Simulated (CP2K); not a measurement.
# CH7BNP (SMILES CB(N)P): PM6, part 2 of 2

CP2K 2026.2.

## 3. The distorted shape

File molecule.xyz:

```xyz
11

C     -1.142684     0.960559    -0.093387
B      0.072350    -0.150287    -0.026928
N      0.452304    -0.556310     1.374299
P      0.651835    -1.356906    -1.353010
H     -1.860754     0.554212    -0.862196
H     -1.550026     1.231728     0.811139
H     -0.688506     1.884133    -0.645572
H      1.055258    -1.221814     1.490814
H      0.035744     0.037884     2.387236
H      1.948765    -1.236236    -1.025516
H      0.753221    -0.090562    -2.277362
```

File calc.inp:

```
&GLOBAL
   PROJECT_NAME calc
   RUN_TYPE ENERGY_FORCE
   PRINT_LEVEL MEDIUM
&END

&FORCE_EVAL
   METHOD Quickstep
   &DFT
      &QS
         METHOD PM6
         EPS_DEFAULT 1.0E-10
         &SE
            &COULOMB
               CUTOFF [angstrom] 50
               RC_RANGE [angstrom] 0
            &END
            &EXCHANGE
               CUTOFF [angstrom] 50
               RC_RANGE [angstrom] 0
            &END
         &END
      &END
      &POISSON
         PERIODIC NONE
         POISSON_SOLVER ANALYTIC
      &END
      &SCF
         SCF_GUESS ATOMIC
         EPS_SCF 1.0E-06
         MAX_SCF 100
         ADDED_MOS 2
         &DIAGONALIZATION
            ALGORITHM STANDARD
         &END
         &MIXING
            METHOD DIRECT_P_MIXING
            ALPHA 0.4
         &END
      &END
      &PRINT
         &MOMENTS
            PERIODIC F
            REFERENCE COM
            MAX_MOMENT 1
         &END
         &MO ON
            ENERGIES T
            OCCUPATION_NUMBERS T
            NDIGITS 6
            &EACH
               QS_SCF 0
            &END
            ADD_LAST NUMERIC
         &END
         &HIRSHFELD OFF
         &END
      &END
   &END
   &SUBSYS
      &CELL
         ABC 11.8 11.2 12.7
         PERIODIC NONE
      &END
      &TOPOLOGY
         COORD_FILE_NAME molecule.xyz
         COORD_FILE_FORMAT XYZ
         &CENTER_COORDINATES
         &END
      &END
   &END
   &PRINT
      &FORCES ON
      &END
   &END
&END
```

Launch:

```sh
$ OMP_NUM_THREADS=1 cp2k.psmp -i calc.inp > calc.out 2>&1
```

The log of the run:

```text
CP2K| version string:                                       CP2K version 2026.2
 CP2K| Input file name                                                  calc.inp

 GLOBAL| Basis set file name                                           BASIS_SET
 GLOBAL| Potential file name                                           POTENTIAL
 GLOBAL| Coordinate file name                                       molecule.xyz
 GLOBAL| Method name                                                        CP2K
 GLOBAL| Project name                                                       calc
 GLOBAL| Run type                                                   ENERGY_FORCE
 GLOBAL| FFT library                                                       FFTW3
 GLOBAL| Diagonalization library                                       ScaLAPACK
 GLOBAL| Global print level                                               MEDIUM
 GLOBAL| Total number of message passing processes                             1
 GLOBAL| Number of threads for this process                                    1
 GLOBAL| CPU model name                                                  UNKNOWN

 CELL| Volume [angstrom^3]:                                          1678.432000
 CELL| Vector a [angstrom]:      11.800     0.000     0.000   |a| =    11.800000
 CELL| Vector b [angstrom]:       0.000    11.200     0.000   |b| =    11.200000
 CELL| Vector c [angstrom]:       0.000     0.000    12.700   |c| =    12.700000
 CELL| Angle (b,c), alpha [degree]:                                    90.000000
 CELL| Angle (a,c), beta  [degree]:                                    90.000000
 CELL| Angle (a,b), gamma [degree]:                                    90.000000
 CELL| Numerically orthorhombic:                                             YES
 CELL| Periodicity                                                          NONE

 GENERATE|  Preliminary Number of Bonds generated:                             0
 GENERATE|  Achieved consistency in connectivity generation.

                                   2008 - 2015

 SEMIEMPIRICAL|                             Coulomb Integral cutoff/taper values
 SEMIEMPIRICAL| Cutoff [a.u.]                                             94.486
 SEMIEMPIRICAL| Taper  [a.u.]                                             94.486
 SEMIEMPIRICAL| Range  [a.u.]                                              0.000

 SEMIEMPIRICAL|                            Exchange Integral cutoff/taper values
 SEMIEMPIRICAL| Cutoff [a.u.]                                             94.486
 SEMIEMPIRICAL| Taper  [a.u.]                                             94.486
 SEMIEMPIRICAL| Range  [a.u.]                                              0.000

 ATOMIC KIND INFORMATION

  1. Atomic kind: C                                     Number of atoms:       1

     Orbital Basis Set                                             Carbon_STO-6G

       Number of orbital shell sets:                                           2
       Number of orbital shells:                                               2
       Number of primitive Cartesian functions:                               12
       Number of Cartesian basis functions:                                    4
       Number of spherical basis functions:                                    4
       Norm type:                                                              2

     AE Potential information for                                         Carbon
       Gaussian exponent of the core charge distribution:               3.373250
       Electronic configuration (s p d ...):                       2   2   0   0

  2. Atomic kind: B                                     Number of atoms:       1

     Orbital Basis Set                                              Boron_STO-6G

       Number of orbital shell sets:                                           2
       Number of orbital shells:                                               2
       Number of primitive Cartesian functions:                               12
       Number of Cartesian basis functions:                                    4
       Number of spherical basis functions:                                    4
       Norm type:                                                              2

     AE Potential information for                                          Boron
       Gaussian exponent of the core charge distribution:               2.974420
       Electronic configuration (s p d ...):                       2   1   0   0

  3. Atomic kind: N                                     Number of atoms:       1

     Orbital Basis Set                                           Nitrogen_STO-6G

       Number of orbital shell sets:                                           2
       Number of orbital shells:                                               2
       Number of primitive Cartesian functions:                               12
       Number of Cartesian basis functions:                                    4
       Number of spherical basis functions:                                    4
       Norm type:                                                              2

     AE Potential information for                                       Nitrogen
       Gaussian exponent of the core charge distribution:               3.555556
       Electronic configuration (s p d ...):                       2   3   0   0

  4. Atomic kind: P                                     Number of atoms:       1

     Orbital Basis Set                                         Phosphorus_STO-6G

       Number of orbital shell sets:                                           3
       Number of orbital shells:                                               3
       Number of primitive Cartesian functions:                               18
       Number of Cartesian basis functions:                                   10
       Number of spherical basis functions:                                    9
       Norm type:                                                              2

     AE Potential information for                                     Phosphorus
       Gaussian exponent of the core charge distribution:               1.779993
       Electronic configuration (s p d ...):                       2   3   0   0

  5. Atomic kind: H                                     Number of atoms:       7

     Orbital Basis Set                                           Hydrogen_STO-6G

       Number of orbital shell sets:                                           1
       Number of orbital shells:                                               1
       Number of primitive Cartesian functions:                                6
       Number of Cartesian basis functions:                                    1
       Number of spherical basis functions:                                    1
       Norm type:                                                              2

     AE Potential information for                                       Hydrogen
       Gaussian exponent of the core charge distribution:              12.500000
       Electronic configuration (s p d ...):                       1   0   0   0

 MOLECULE KIND INFORMATION

 All atoms are their own molecule, skipping detailed information

 TOTAL NUMBERS AND MAXIMUM NUMBERS

  Total number of            - Atomic kinds:                                   5
                             - Atoms:                                         11
                             - Shell sets:                                    16
                             - Shells:                                        16
                             - Primitive Cartesian functions:                 96
                             - Cartesian basis functions:                     29
                             - Spherical basis functions:                     28

  Maximum angular momentum of the orbital basis functions:                     2

 MODULE QUICKSTEP: ATOMIC COORDINATES IN ANGSTROM

   Atom Kind Element         X             Y             Z       Z(eff)     Mass
      1    1 C     6      4.713311      6.296946      6.201676   4.0000  12.0107
      2    2 B     5      5.928345      5.186100      6.268135   3.0000  10.8110
      3    3 N     7      6.308299      4.780076      7.669362   5.0000  14.0067
      4    4 P    15      6.507830      3.979481      4.942053   5.0000  30.9738
      5    5 H     1      3.995241      5.890599      5.432867   1.0000   1.0079
      6    5 H     1      4.305969      6.568115      7.106202   1.0000   1.0079
      7    5 H     1      5.167489      7.220519      5.649491   1.0000   1.0079
      8    5 H     1      6.911253      4.114573      7.785877   1.0000   1.0079
      9    5 H     1      5.891739      5.374271      8.682299   1.0000   1.0079
     10    5 H     1      7.804760      4.100150      5.269547   1.0000   1.0079
     11    5 H     1      6.609216      5.245825      4.017701   1.0000   1.0079

 SCF PARAMETERS         Density guess:                                    ATOMIC
                        --------------------------------------------------------
                        max_scf:                                             100
                        max_scf_history:                                       0
                        max_diis:                                              4
                        --------------------------------------------------------
                        eps_scf:                                        1.00E-06
                        eps_scf_history:                                0.00E+00
                        eps_diis:                                       1.00E-01
                        eps_eigval:                                     1.00E-05
                        --------------------------------------------------------
                        level_shift [a.u.]:                             0.000000
                        added MOs                                         2    0
                        --------------------------------------------------------
                        Mixing method:                           DIRECT_P_MIXING
                        --------------------------------------------------------
                        No outer SCF

 PW_GRID| Information for grid number                                          1
 PW_GRID| Cutoff [a.u.]                                                      1.0
 PW_GRID| spherical cutoff:                                                   NO
 PW_GRID|   Bounds   1             -6       5                Points:          12
 PW_GRID|   Bounds   2             -4       4                Points:           9
 PW_GRID|   Bounds   3             -6       5                Points:          12
 PW_GRID| Volume element (a.u.^3)   8.740         Volume (a.u.^3)     11326.6207
 PW_GRID| Grid span                                                    FULLSPACE

 POISSON| Solver                                                        ANALYTIC
 POISSON| Periodicity                                                       NONE

 Extrapolation method: initial_guess

 Number of electrons:                                                         24
 Number of occupied orbitals:                                                 12
 Number of molecular orbitals:                                                14

 Number of orbital functions:                                                 28
 Number of independent orbital functions:                                     28

 SCF WAVEFUNCTION OPTIMIZATION

  Step     Update method      Time    Convergence         Total energy    Change
  ------------------------------------------------------------------------------
     1 P_Mix/Diag. 0.40E+00    0.0     0.87067506       -15.3121495937 -1.53E+01
     2 P_Mix/Diag. 0.40E+00    0.0     0.53062956       -17.4506510428 -2.14E+00
     3 P_Mix/Diag. 0.40E+00    0.0     0.32085469       -19.0248889357 -1.57E+00
     4 P_Mix/Diag. 0.40E+00    0.0     0.19332366       -20.0779559127 -1.05E+00
     5 P_Mix/Diag. 0.40E+00    0.0     0.11621406       -20.7503762008 -6.72E-01
     6 P_Mix/Diag. 0.40E+00    0.0     0.06972255       -21.1691646861 -4.19E-01
     7 DIIS/Diag.  0.45E-02    0.0     0.06572293       -21.4263419771 -2.57E-01
     8 DIIS/Diag.  0.57E-03    0.0     0.00341630       -21.8224875285 -3.96E-01
     9 DIIS/Diag.  0.86E-03    0.0     0.00179384       -21.8224838131  3.72E-06
    10 DIIS/Diag.  0.15E-02    0.0     0.00622652       -21.8224680547  1.58E-05
    11 DIIS/Diag.  0.12E-02    0.0     0.00444879       -21.8224757947 -7.74E-06
    12 DIIS/Diag.  0.26E-04    0.0     0.00007082       -21.8224958794 -2.01E-05
    13 DIIS/Diag.  0.96E-05    0.0     0.00002396       -21.8224958914 -1.20E-08
    14 DIIS/Diag.  0.15E-05    0.0     0.00000619       -21.8224958933 -1.92E-09
    15 DIIS/Diag.  0.31E-06    0.0     0.00000111       -21.8224958933 -6.74E-11
    16 DIIS/Diag.  0.78E-07    0.0     0.00000022       -21.8224958933 -2.06E-12

  *** SCF run converged in    16 steps ***

  Core-core repulsion energy [eV]:                           1376.47816380421182
  Core Hamiltonian energy [eV]:                              -943.52120720371909
  Two-electron integral energy [eV]:                        -2053.55453812499809
  Electronic energy [eV]:                                   -1970.29847626621836

  Total energy [eV]:                                         -593.82031246200631

  Atomic reference energy [eV]:                               595.37401031444995
  Heat of formation [kcal/mol]:                                35.82912648132948

 MO| EIGENVALUES AND OCCUPATION NUMBERS
 MO|
 MO|  Index      Eigenvalue [a.u.]        Eigenvalue [eV]             Occupation
 MO|      1              -1.090418             -29.671787               2.000000
 MO|      2              -0.886006             -24.109457               2.000000
 MO|      3              -0.792430             -21.563115               2.000000
 MO|      4              -0.622398             -16.936299               2.000000
 MO|      5              -0.590926             -16.079916               2.000000
 MO|      6              -0.539644             -14.684461               2.000000
 MO|      7              -0.487331             -13.260956               2.000000
 MO|      8              -0.481475             -13.101597               2.000000
 MO|      9              -0.426092             -11.594559               2.000000
 MO|     10              -0.412066             -11.212892               2.000000
 MO|     11              -0.377886             -10.282804               2.000000
 MO|     12              -0.349698              -9.515765               2.000000
 MO|     13               0.024651               0.670790               0.000000
 MO|     14               0.076182               2.073024               0.000000
 MO| Sum:                                                              24.000000
 MO| E(Fermi):           -0.349698 a.u.         -9.515765 eV
 MO| Band gap:            0.374349 a.u.         10.186555 eV

 POPULATION ANALYSIS

  # Atom   Element   Kind        Atomic population                    Net charge
       1      C         1                 4.524297                     -0.524297
       2      B         2                 2.974996                      0.025004
       3      N         3                 5.546075                     -0.546075
       4      P         4                 4.975438                      0.024562
       5      H         5                 0.839000                      0.161000
       6      H         5                 0.856775                      0.143225
       7      H         5                 0.849396                      0.150604
       8      H         5                 0.778570                      0.221430
       9      H         5                 0.708474                      0.291526
      10      H         5                 0.985619                      0.014381
      11      H         5                 0.961361                      0.038639
 # Total charge                          24.000000                      0.000000

 SE_DIPOLE| Dipole type                                             non-periodic
 SE_DIPOLE| Moment [a.u.]          -0.52645460      -0.61559315      -0.55574523
 SE_DIPOLE| Moment [Debye]         -1.33811400      -1.56468156      -1.41256335
 SE_DIPOLE| Derivative [a.u.]       0.00000000       0.00000000       0.00000000

 ENERGY| Total FORCE_EVAL ( QS ) energy [hartree]            -21.822495893347607

 FORCES| Atomic forces [hartree/bohr]
 FORCES|   Atom     x               y               z               |f|
 FORCES|      1  4.75172910E-02 -4.61874695E-03 -6.62065683E-02   8.16243558E-02
 FORCES|      2 -5.36419571E-02  3.37860847E-02  1.38920064E-01   1.52701485E-01
 FORCES|      3 -7.45118008E-02  9.76797795E-02 -7.09496315E-03   1.23059686E-01
 FORCES|      4 -3.49474043E-02  1.82976521E-02 -9.30452642E-02   1.01062091E-01
 FORCES|      5  4.77460568E-03  5.93125657E-03  1.81270982E-02   1.96613416E-02
 FORCES|      6 -1.05288268E-02  3.62512118E-03  1.98207659E-02   2.27345653E-02
 FORCES|      7 -1.29558470E-02 -2.31764449E-02  1.95038795E-02   3.29454532E-02
 FORCES|      8  3.37918227E-02 -3.52683030E-02  2.02105949E-02   5.28602745E-02
 FORCES|      9  3.29326240E-02 -4.54240270E-02 -8.02553383E-02   9.79225167E-02
 FORCES|     10  7.52693685E-02 -8.82619976E-03  1.83210275E-02   7.79681966E-02
 FORCES|     11 -7.69987587E-03 -4.20061725E-02  1.16987036E-02   4.42794115E-02
 FORCES| Sum     0.00000000E+00  2.35922393E-16  2.22044605E-16
 FORCES| Total atomic force                                       3.23980218E-16

 MEMORY| Estimated peak process memory [MiB]                                 138

 -------------------------------------------------------------------------------
 ----                             MULTIGRID INFO                            ----
 -------------------------------------------------------------------------------
 total grid count     :          3660              cutoff [a.u.]            1.00

 -------------------------------------------------------------------------------
 -                                                                             -
 -                                T I M I N G                                  -
 -                                                                             -
 -------------------------------------------------------------------------------
 SUBROUTINE                       CALLS  ASD         SELF TIME        TOTAL TIME
                                MAXIMUM       AVERAGE  MAXIMUM  AVERAGE  MAXIMUM
 CP2K                                 1  1.0    0.003    0.003    0.037    0.037
 qs_forces                            1  2.0    0.000    0.000    0.028    0.028
 qs_energies                          1  3.0    0.000    0.000    0.026    0.026
 scf_env_do_scf                       1  4.0    0.000    0.000    0.024    0.024
 scf_env_do_scf_inner_loop           16  5.0    0.001    0.001    0.024    0.024
 qs_scf_new_mos                      16  6.0    0.000    0.000    0.017    0.017
 calculate_dm_sparse                 16  7.0    0.000    0.000    0.010    0.010
 cp_dbcsr_plus_fm_fm_t               16  8.0    0.000    0.000    0.010    0.010
 dbcsr_multiply_generic              16  9.0    0.000    0.000    0.007    0.007
 rebuild_ks_matrix                   17  6.8    0.000    0.000    0.007    0.007
 build_se_fock_matrix                17  7.8    0.000    0.000    0.007    0.007
 qs_ks_update_qs_env                 16  6.0    0.000    0.000    0.006    0.006
 build_fock_matrix_coulomb           17  8.8    0.002    0.002    0.005    0.005
 make_m2s                            32 10.0    0.000    0.000    0.004    0.004
 qs_init_subsys                       1  2.0    0.001    0.001    0.004    0.004
 -------------------------------------------------------------------------------

 -------------------------------------------------------------------------------
```

Wall time 0.26 s (1 thread of Arm Neoverse V1, shared host).

## 4. Summary of results

What follows sums up all 2 parts.

Level: PM6.

| quantity | value |
| --- | --- |
| first shape: total energy | -21.89978 Eh |
| first shape: dipole moment | 2.91 D |
| first shape: HOMO energy | -9.21 eV |
| first shape: LUMO energy | 1.16 eV |
| first shape: HOMO–LUMO gap | 10.38 eV |
| first shape: heat of formation at this unrelaxed shape | -12.7 kcal/mol |
| first shape: largest force on an atom | 2.315 eV/Å |
| distorted shape: total energy | -21.82250 Eh |
| distorted shape: dipole moment | 2.50 D |
| distorted shape: HOMO energy | -9.52 eV |
| distorted shape: LUMO energy | 0.67 eV |
| distorted shape: HOMO–LUMO gap | 10.19 eV |
| distorted shape: heat of formation at this unrelaxed shape | 35.8 kcal/mol |
| distorted shape: largest force on an atom | 7.852 eV/Å |
| energy change with the atoms displaced | 2.103 eV |

With the atoms displaced the energy rises by 2.10 eV (203 kJ/mol). The first shape isn't relaxed at this level, so the change isn't measured from a minimum. The largest force (first shape) is 2.31 eV/Å: the shape isn't a stationary point for this species at this level.
